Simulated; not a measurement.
# La2S3: what a guessed cell relaxes into

The task: take a trial cell of La2S3 to zero force and stress.

Method: DFT PBE, scalar-relativistic, plane waves, PAW.

2 further runs of the same task are left out: 1 that didn't finish, 1 set aside as unsound or not needed.

**1. The structure to begin with**

The structure is hexagonal, space group P6/mmm (No. 191). The conventional cell has a = 4.891 Å, b = 4.891 Å, c = 7.728 Å, α = 90.00°, β = 90.00°, γ = 120.00°. Around La (site symmetry -6m2) lie 3 La at 2.82 Å. Around S (site symmetry -6m2) lie 6 S at 2.82 Å. Around S (site symmetry 6/mmm) lie 6 S at 2.82 Å.

Coordinates:

```xyz
5
Lattice="4.8912 0.0000 0.0000 -2.4456 4.2359 0.0000 0.0000 0.0000 7.7284" Properties=species:S:1:pos:R:3 pbc="T T T"
La    0.0000    2.8239    0.0000
La    2.4456    1.4120    0.0000
S     0.0000    2.8239    3.8642
S     2.4456    1.4120    3.8642
S     0.0000    0.0000    3.8642
```

A structure generator made this guess: random cell by space group and Wyckoff sites (P6/mmm, No. 191). The dimensions are guesses.

**2. The guess as it stands, on a coarse mesh**

File input.yaml:

```yaml
crystal:
  lattice:
    - [4.89121098, 0.0, 0.0]
    - [-2.44560549, 4.23591297, 0.0]
    - [0.0, 0.0, 7.72839884]
  atoms:
    - { symbol: La, position: [0.33333333, 0.66666667, 0.0] }
    - { symbol: La, position: [0.66666667, 0.33333333, 0.0] }
    - { symbol: S, position: [0.33333333, 0.66666667, 0.5] }
    - { symbol: S, position: [0.66666667, 0.33333333, 0.5] }
    - { symbol: S, position: [0.0, 0.0, 0.5] }
basis:
  ecutwfc: 420
kpoints:
  mp_grid: { grid: [6, 6, 2] }
hamiltonian:
  xc: pbe
scf:
  occupations: { method: gaussian, width: 0.1 }
  lower_state_search: "off"
output:
  forces: true
  stress: true
  eigenvalues: true
```

Launch:

```bash
> dft run input.yaml --threads 1 --pin off --max-ram 2560MiB --backend cpu --events-out ev --progress --plain --runs-dir out
```

Standard output, shortened:

```text
Warning: RAYON_NUM_THREADS=1 ignored (pool sized by the plan → 1); use --threads N
[...]
Pseudopotentials: kind: paw
Pseudopotential: La, paw, valence charge 11, recommended cutoff 420 eV (normal), La.paw
Pseudopotential: S, paw, valence charge 6, recommended cutoff 420 eV (normal), S.paw
Functional definition: PBE
[...]
Crystal: 5 atoms, lattice volume = 160.123 Å³
Basis set: ecut = 420 eV, 3091 PW (Γ), exchange–correlation on 72×72×108 points (8 copies of the dense FFT grid, shifted against one another)
Bands: 25, of which v1, the nominal top of the filled ones, is band 20 counted from 1 (19 counted from 0)
Symmetry: 24 space group operations
Space group: P6/mmm (ITA 191), of the structure as read, at distance tolerance 5.4e-5 Å
[...]
SCF converged after 10 iterations
Free energy (F): -15201.150564 eV
[...]
E sigma→0 (E₀):  -15201.128684 eV
Entropy (-TS):   -0.043760 eV (-8.752 meV/atom)
Fermi energy:    6.534221 eV
[...]
--- Forces (eV/Å), atoms counted from 1 ---
  atom   1  La     0.00000000     0.00000000     0.00000000
  atom   2  La     0.00000000    -0.00000000     0.00000000
  atom   3  S      0.00000000     0.00000000     0.00000000
  atom   4  S      0.00000000    -0.00000000     0.00000000
  atom   5  S      0.00000000     0.00000000     0.00000000
[...]
--- Stress (GPa, compression-positive) ---
       -0.929976       0.000000       0.000000
        0.000000      -0.929976       0.000000
        0.000000       0.000000      -9.488820
  P = ⅓ Tr σ = -3.7829 GPa (-37.829 kbar)
--- Band table (eV; the first three rows and the last of 14) ---
[... band rows left out ...]
[...]
```

Wall time 3.4 s (1 thread of Arm Neoverse V2, shared host); peak memory 0.39 GiB.

From the probe: pressure -3.8 GPa, largest force 0.00 eV/Å, gap on this mesh none (metal). A guess like this is first relaxed loosely on the coarse mesh.

[end of part 1 of 3]
